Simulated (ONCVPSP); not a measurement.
# Pseudopotential generation for Cu: ONCV, LDA (Perdew-Wang 92)

Task: generate the file, and judge it by its errors in other configurations, its logarithmic derivatives, its ghosts and its cutoff.

The numbers are computed with ONCVPSP 4.0.1.1 (patched build) (LDA (Perdew-Wang 92), scalar-relativistic, spin-unpolarised reference atom).

### 1 Starting point

The settings as typed:

```
element                 : copper (Cu, Z = 29)
type                    : optimised norm-conserving Vanderbilt (ONCV)
frozen core             : [Ne]
valence charge          : 19
reference configuration : 3s2 3p6 3d10 4s1
partial waves           : 3s+4s: rc 0.95 bohr, ncon 5, nbas 9, qcut 10.7 1/bohr, 3 projectors, debl 4 Ha; 3p: rc 1.20 bohr, ncon 5, nbas 10, qcut 10.1 1/bohr, 2 projectors, debl 0.9 Ha; 3d: rc 1.15 bohr, ncon 5, nbas 10, qcut 15.9 1/bohr, 2 projectors, debl 3.5 Ha
local potential         : polynomial inside 0.80 bohr (lpopt 5, dvloc0 0 Ha)
core correction         : not asked for
```

The outer shells as boxes (Hund's rule for the drawing; the calculation is spin-unpolarised):

```
[Ne] core
3s [↑↓]
3p [↑↓][↑↓][↑↓]
3d [↑↓][↑↓][↑↓][↑↓][↑↓]
4s [↑ ]
```

An earlier all-electron run gives the scale for the radii.

All-electron outer shells of the reference configuration (LDA (PZ), scalar-relativistic, ld1.x):

| shell | level (eV) | outermost node (bohr) | outermost maximum (bohr) |
| --- | --- | --- | --- |
| 2p | -916.44 | – | 0.16 |
| 3s | -114.15 | 0.29 | 0.61 |
| 3p | -72.03 | 0.26 | 0.62 |
| 3d | -5.32 | – | 0.60 |
| 4s | -4.87 | 0.89 | 2.24 |
| 4p | -0.79 | 0.98 | 3.52 |

### 2 The generation run

Input file Cu.dat:

```
# ATOM AND REFERENCE CONFIGURATION
# atsym  z   nc   nv     iexc    psfile
  Cu 29.00    3    4  -001012      upf
#
#   n    l    f
    1    0    2.00
    2    0    2.00
    2    1    6.00
    3    0    2.00
    3    1    6.00
    3    2   10.00
    4    0    1.00
#
# PSEUDOPOTENTIAL AND OPTIMIZATION
# lmax
    2
#
#   l,   rc,      ep,       ncon, nbas, qcut
    0    0.95    0.00    5    9   10.70
    1    1.20    0.00    5   10   10.10
    2    1.15    0.00    5   10   15.90
#
# LOCAL POTENTIAL
# lloc, lpopt,  rc(5),   dvloc0
    4    5    0.80    0.00
#
# VANDERBILT-KLEINMAN-BYLANDER PROJECTORs
# l, nproj, debl
    0    3    4.00
    1    2    0.90
    2    2    3.50
#
# MODEL CORE CHARGE
# icmod, fcfact, rcfact
    0    0.00    0.00
#
# LOG DERIVATIVE ANALYSIS
# epsh1, epsh2, depsh
   -6.00    5.00    0.04
#
# OUTPUT GRID
# rlmax, drl
    6.00    0.01
#
# TEST CONFIGURATIONS
# ncnf
    4
# nvcnf
#   n    l    f
    4
    3    0    2.00
    3    1    6.00
    3    2   10.00
    4    0    0.00
#
    4
    3    0    2.00
    3    1    6.00
    3    2    9.00
    4    0    0.00
#
    4
    3    0    2.00
    3    1    6.00
    3    2    8.00
    4    0    0.00
#
    4
    3    0    2.00
    3    1    6.00
    3    2    7.00
    4    0    0.00
#
```

The run is started by

```
$ oncvpsp.x < Cu.dat > Cu.out
```

What the program wrote to Cu.out (without the consistency checks and plot data):

```text
ONCVPSP  (Optimized Norm-Conservinng Vanderbilt PSeudopotential)
scalar-relativistic version 4.0.1.1, modified

#   n    l    f        energy (Ha)
    1    0    2.00    -3.2461996E+02
    2    0    2.00    -3.8968717E+01
    2    1    6.00    -3.3678021E+01
    3    0    2.00    -4.1949477E+00
    3    1    6.00    -2.6471307E+00
    3    2   10.00    -1.9566612E-01
    4    0    1.00    -1.7853985E-01

Reference configufation results
  iterations    39
  all-electron total energy (Ha)   -1.65226354D+03

Begin loop to  construct optimized pseudo wave functions
and semi-local pseudopoentials for all angular momenta

   Wellstate for l =  0  n =  5
     eigenvalue =   3.8215
     asymptotic potential =   4.3215
     half-point radius =  2.0069

Calculating optimized projector #   1

 for l=   0

    Fraction of norm inside rc  0.825136
    Optimizing pswf for qcut=  10.71 a_B^-1,  ecut=  57.36 Ha
    Residual kinetic energy error=  1.06D-03 Ha

    Energy error per electron        Cutoff
         Ha          eV             Ha
         0.01000     0.27211       44.97
         0.00100     0.02721       58.75
         0.00010     0.00272      225.09
         0.00001     0.00027      264.95

Calculating optimized projector #   2

 for l=   0

    Fraction of norm inside rc  0.022933
    Optimizing pswf for qcut=  10.71 a_B^-1,  ecut=  57.36 Ha
    Residual kinetic energy error=  1.10D-04 Ha

    Energy error per electron        Cutoff
         Ha          eV             Ha
         0.01000     0.27211       28.95
         0.00100     0.02721       45.52
         0.00010     0.00272       58.32
         0.00001     0.00027      136.57

Calculating optimized projector #   3

 for l=   0

    Fraction of norm inside rc  0.042206
    Optimizing pswf for qcut=  10.71 a_B^-1,  ecut=  57.36 Ha
    Residual kinetic energy error=  5.97D-04 Ha

    Energy error per electron        Cutoff
         Ha          eV             Ha
         0.01000     0.27211       40.40
         0.00100     0.02721       54.58
         0.00010     0.00272       89.63
         0.00001     0.00027      160.40

WARNING wellstate: negative energy specified for n= 4 l=  1
WARNING scattering state with energy  0.25000000
WARNING will be used for the first projector

   Wellstate for l =  1  n =  4
     eigenvalue =   0.2500
     asymptotic potential =   0.7500
     half-point radius =  3.3562

Calculating optimized projector #   1

 for l=   1

    Fraction of norm inside rc  0.913765
    Optimizing pswf for qcut=  10.09 a_B^-1,  ecut=  50.88 Ha
    Residual kinetic energy error=  4.44D-05 Ha

    Energy error per electron        Cutoff
         Ha          eV             Ha
         0.01000     0.27211       34.02
         0.00100     0.02721       41.76
         0.00010     0.00272       48.36
         0.00001     0.00027      100.78

Calculating optimized projector #   2

 for l=   1

    Fraction of norm inside rc  0.041051
    Optimizing pswf for qcut=  10.09 a_B^-1,  ecut=  50.88 Ha
    Residual kinetic energy error=  7.10D-06 Ha

    Energy error per electron        Cutoff
         Ha          eV             Ha
         0.01000     0.27211       25.29
         0.00100     0.02721       35.36
         0.00010     0.00272       43.29
         0.00001     0.00027       50.18

   Wellstate for l =  2  n =  5
     eigenvalue =   3.3043
     asymptotic potential =   3.8043
     half-point radius =  2.7129

Calculating optimized projector #   1

 for l=   2

    Fraction of norm inside rc  0.680143
    Optimizing pswf for qcut=  15.91 a_B^-1,  ecut= 126.49 Ha
    Residual kinetic energy error=  1.56D-05 Ha

    Energy error per electron        Cutoff
         Ha          eV             Ha
         0.01000     0.27211       76.15
         0.00100     0.02721       91.73
         0.00010     0.00272      104.87
         0.00001     0.00027      375.09

Calculating optimized projector #   2

 for l=   2

    Fraction of norm inside rc  0.073418
    Optimizing pswf for qcut=  15.91 a_B^-1,  ecut= 126.49 Ha
    Residual kinetic energy error=  8.96D-07 Ha

    Energy error per electron        Cutoff
         Ha          eV             Ha
         0.01000     0.27211       72.99
         0.00100     0.02721       91.44
         0.00010     0.00272      105.50
         0.00001     0.00027      116.14

Construct Vanderbilt / Kleinmman-Bylander projectors

B matrix Hermiticity error, ll=   0
   1   2    4.5016E-04
   1   3   -1.3255E-03
   2   3    1.5886E-04

  Orthonormal projector coefficients  3.8107E+01  1.3336E+01  3.7362E+00

B matrix Hermiticity error, ll=   1
   1   2    3.3568E-04

  Orthonormal projector coefficients  7.4226E+00  1.2742E+00

B matrix Hermiticity error, ll=   2
   1   2   -3.9416E-04

  Orthonormal projector coefficients -1.2670E+01 -3.3190E+00

Pseudoatom total energy -195.336654

Diagnostic tests using Vanderbilt-Kleinman-Bylander pseudopotentials
  1 or more projectors used as specified by nproj input data

   l    rcore       rmatch      e in        delta e   norm test  slope test

   0   0.9503571   0.9792120  -4.1949477  -0.0000140   1.0002368   1.0002560
   0   0.9503571   0.9792120  -0.1785398   0.0000096   1.0001213   1.0000969
   0   0.9503571   0.9792120   3.8214602   0.0002638   1.0006613   1.0006613

   1   1.2000741   1.2365110  -2.6471307   0.0000307   1.0001854   1.0002021
   1   1.2000741   1.2365110   0.2500000   0.0001001   1.0003720   1.0003720

   2   1.1508592   1.1858018  -0.1956661  -0.0000045   1.0001207   1.0001253
   2   1.1508592   1.1858018   3.3043339   0.0000804   1.0003215   1.0003215

 Testing for bound ghosts
   n   l    E NL Schr. Eq   E Basis Diag.   E Cutoff

   1   0       -4.194962       -4.194846    495.96
   2   0       -0.178530        0.365879    495.96

   2   1       -2.647100       -2.647076    348.02

   3   2       -0.195671       -0.183275    418.35

 Testing for highly-localized positive-energy ghosts
       l    <radius>/rc     E Basis Diag.   E Cutoff

       0        0.967785       48.637986    495.96  WARNING - GHOST(+)

Test configuration 0

   n   l     f        eae           eps        diff
   1   0  2.0000 -324.61996195
   2   0  2.0000  -38.96871653
   2   1  6.0000  -33.67802090
   3   0  2.0000   -4.19494765   -4.19496162   -1.40D-05
   3   1  6.0000   -2.64713068   -2.64709998    3.07D-05
   3   2 10.0000   -0.19566612   -0.19567067   -4.55D-06
   4   0  1.0000   -0.17853985   -0.17853020    9.65D-06

    Total energies and differences
      AE_ref= -1.65226354D+03  AE_tst= -1.65226354D+03  dif=  0.00D+00
      PS_ref= -1.95336654D+02  PS_tst= -1.95336654D+02  dif=  7.59D-12
      PSP excitation error= -7.59D-12

Test configuration 1

   n   l     f        eae           eps        diff
   1   0  2.0000 -324.93950587
   2   0  2.0000  -39.27851046
   2   1  6.0000  -33.98869132
   3   0  2.0000   -4.51415194   -4.51363436    5.18D-04
   3   1  6.0000   -2.96742625   -2.96689760    5.29D-04
   3   2 10.0000   -0.51474213   -0.51477253   -3.04D-05

    Total energies and differences
      AE_ref= -1.65226354D+03  AE_tst= -1.65195377D+03  dif=  3.10D-01
      PS_ref= -1.95336654D+02  PS_tst= -1.95026971D+02  dif=  3.10D-01
      PSP excitation error=  7.97D-05

Test configuration 2

   n   l     f        eae           eps        diff
   1   0  2.0000 -325.56606652
   2   0  2.0000  -39.91728589
   2   1  6.0000  -34.62600406
   3   0  2.0000   -5.13741963   -5.13747303   -5.34D-05
   3   1  6.0000   -3.58579148   -3.58583446   -4.30D-05
   3   2  9.0000   -1.10195248   -1.10196432   -1.18D-05

    Total energies and differences
      AE_ref= -1.65226354D+03  AE_tst= -1.65115671D+03  dif=  1.11D+00
      PS_ref= -1.95336654D+02  PS_tst= -1.94229797D+02  dif=  1.11D+00
      PSP excitation error= -2.74D-05

Test configuration 3

psatom: WARNING lschvkbb convergence error n,l,iter=   3   2   3
ea(ii),et,emin,emax -1.956707E-01 -2.152377E-01 -2.152377E-01 -2.152377E-01
run_config: WARNING for fully non-local PS atom, stg. 1
 WARNING no output for configuration 4

Test configuration 4

psatom: WARNING lschvkbb convergence error n,l,iter=   3   2   3
ea(ii),et,emin,emax -1.956707E-01 -2.152377E-01 -2.152377E-01 -2.152377E-01
run_config: WARNING for fully non-local PS atom, stg. 1
 WARNING no output for configuration 5
```

It took 6.8 s on 1 thread of Neoverse-N1, shared host.

The projector energies used in the p channel were -2.647, 0.250 Ha; the program set a typed value aside.

Partial waves on a coarse radial grid (AE all-electron, PS pseudo):

```csv
r (bohr),3s AE,3s PS
0.060,0.1039,0.1000
0.120,-0.5692,0.2095
0.180,-0.6824,0.3372
0.240,-0.3732,0.4873
0.300,0.0929,0.6550
0.360,0.5426,0.8271
0.420,0.8972,0.9872
0.480,1.1366,1.1219
0.540,1.2704,1.2207
0.600,1.3196,1.2756
0.660,1.3056,1.2810
0.720,1.2494,1.2403
0.780,1.1669,1.1648
0.840,1.0702,1.0698
0.900,0.9678,0.9676
0.960,0.8657,0.8655
1.020,0.7677,0.7675
1.080,0.6760,0.6759
1.140,0.5919,0.5917
1.200,0.5157,0.5156
1.260,0.4476,0.4475
1.320,0.3871,0.3870
1.380,0.3339,0.3338
1.440,0.2873,0.2872
1.500,0.2466,0.2466
1.560,0.2114,0.2113
```

### 3 Transferability, from the output's test configurations

2 tests gave no usable energy difference (3s2 3p6 3d8 4s0; 3s2 3p6 3d7 4s0).

Energies count from the reference configuration 3s2 3p6 3d10 4s1; the error is all-electron less pseudo.

```csv
valence configuration,charge,ΔE all-electron (eV),error AE − PS (meV)
3s2 3p6 3d10 4s0,+1,8.429,+2.2
3s2 3p6 3d9 4s0,+2,30.118,-0.7
```

### 4 Does it scatter like the atom?

Taken from the files of the generation run. The phase is arctan(r·R′/R) of the radial function R, unwrapped, with energies in Ha. A pole is an energy at which the radial function vanishes at the test radius. The pseudo phase is shifted by a multiple of π to meet the all-electron one at the reference energy. Levels narrower than the energy grid can be missing from the poles. The last column is the largest difference on the grid between −0.5 and +0.5 Ha.

| channel | radius (bohr) | reference (Ha) | poles AE | poles PS | window around the reference with phases within 0.05 rad (Ha) | largest difference near zero (rad) |
| --- | --- | --- | --- | --- | --- | --- |
| s | 0.96 | -0.18 | -1.50 | -1.50 | the whole range | 0.000 |
| p | 1.21 | -2.65 | -1.79 | -1.79 | the whole range | 0.000 |
| d | 1.16 | -0.20 | 1.08 | 1.08 | the whole range | 0.000 |

Phases (rad) along the scan:

```csv
E (Ha),d AE,d PS,p AE,p PS
-5.96,1.240,1.240,1.144,1.144
-5.40,1.216,1.216,1.075,1.075
-4.84,1.187,1.187,0.961,0.961
-4.28,1.149,1.150,0.732,0.732
-3.72,1.099,1.100,0.157,0.157
-3.16,1.029,1.029,-0.805,-0.805
-2.60,0.920,0.920,-1.302,-1.302
-2.04,0.733,0.733,-1.512,-1.512
-1.48,0.364,0.364,-1.630,-1.630
-0.92,-0.320,-0.320,-1.715,-1.715
-0.36,-0.967,-0.967,-1.787,-1.787
0.20,-1.309,-1.309,-1.859,-1.859
0.76,-1.495,-1.495,-1.940,-1.940
1.32,-1.618,-1.618,-2.042,-2.042
1.88,-1.717,-1.717,-2.183,-2.183
2.44,-1.811,-1.811,-2.396,-2.396
3.00,-1.915,-1.915,-2.730,-2.730
3.56,-2.048,-2.048,-3.194,-3.194
4.12,-2.242,-2.242,-3.651,-3.651
4.68,-2.553,-2.552,-3.971,-3.972
```

### 5 Convergence and ghost test

Read off the output, the cutoffs (Ha) at which the residual kinetic energy of the hardest occupied pseudo-wave falls to 1 and 0.1 mHa per electron: 92 Ha and 225 Ha.

The program's own ghost test: no bound ghost flagged; GHOST(+) flagged for s at 1323.5 eV.

Cutoff (Ha) at which the first wave of each channel reaches a given error (Ha per electron):

```csv
error,s,p,d
1.0e-02,45.0,34.0,76.2
3.2e-03,50.8,38.1,84.4
1.0e-03,58.8,41.8,91.7
3.2e-04,137.3,45.1,98.0
1.0e-04,225.1,48.4,104.9
3.2e-05,248.4,54.3,112.2
1.0e-05,264.9,100.8,375.1
```

### 6 What came out

| quantity | value |
| --- | --- |
| cutoffs for 1 and 0.1 mHa per electron, occupied waves | 92 Ha and 225 Ha |
| bound ghosts | none found |
| GHOST(+) flags | s at 1324 eV |
| largest test error (AE − PS) | +2.2 meV, for 3s2 3p6 3d10 4s0 (2 tests unsolved) |
| largest phase difference near zero energy, channels read | 0.000 rad |
| projector energies reset by the program | p: -2.647, 0.250 Ha |

What this shows: By total energies transferability is very good where solved: the largest error is 2.2 meV on 8.4 eV, for 3s2 3p6 3d10 4s0. Of the tests 2 gave no usable energy difference, which is a warning in itself. By its cutoff, 92 Ha for the looser tolerance, it is very hard. At the looser tolerance the 3d wave is the slowest; 3s needs 59 Ha. It is free of bound ghosts as far as tested. Near zero energy the phases of the channels with partial waves agree within 0.001 rad. The program also flags highly localised states, GHOST(+) (s). All of this concerns the isolated atom, not yet a solid.
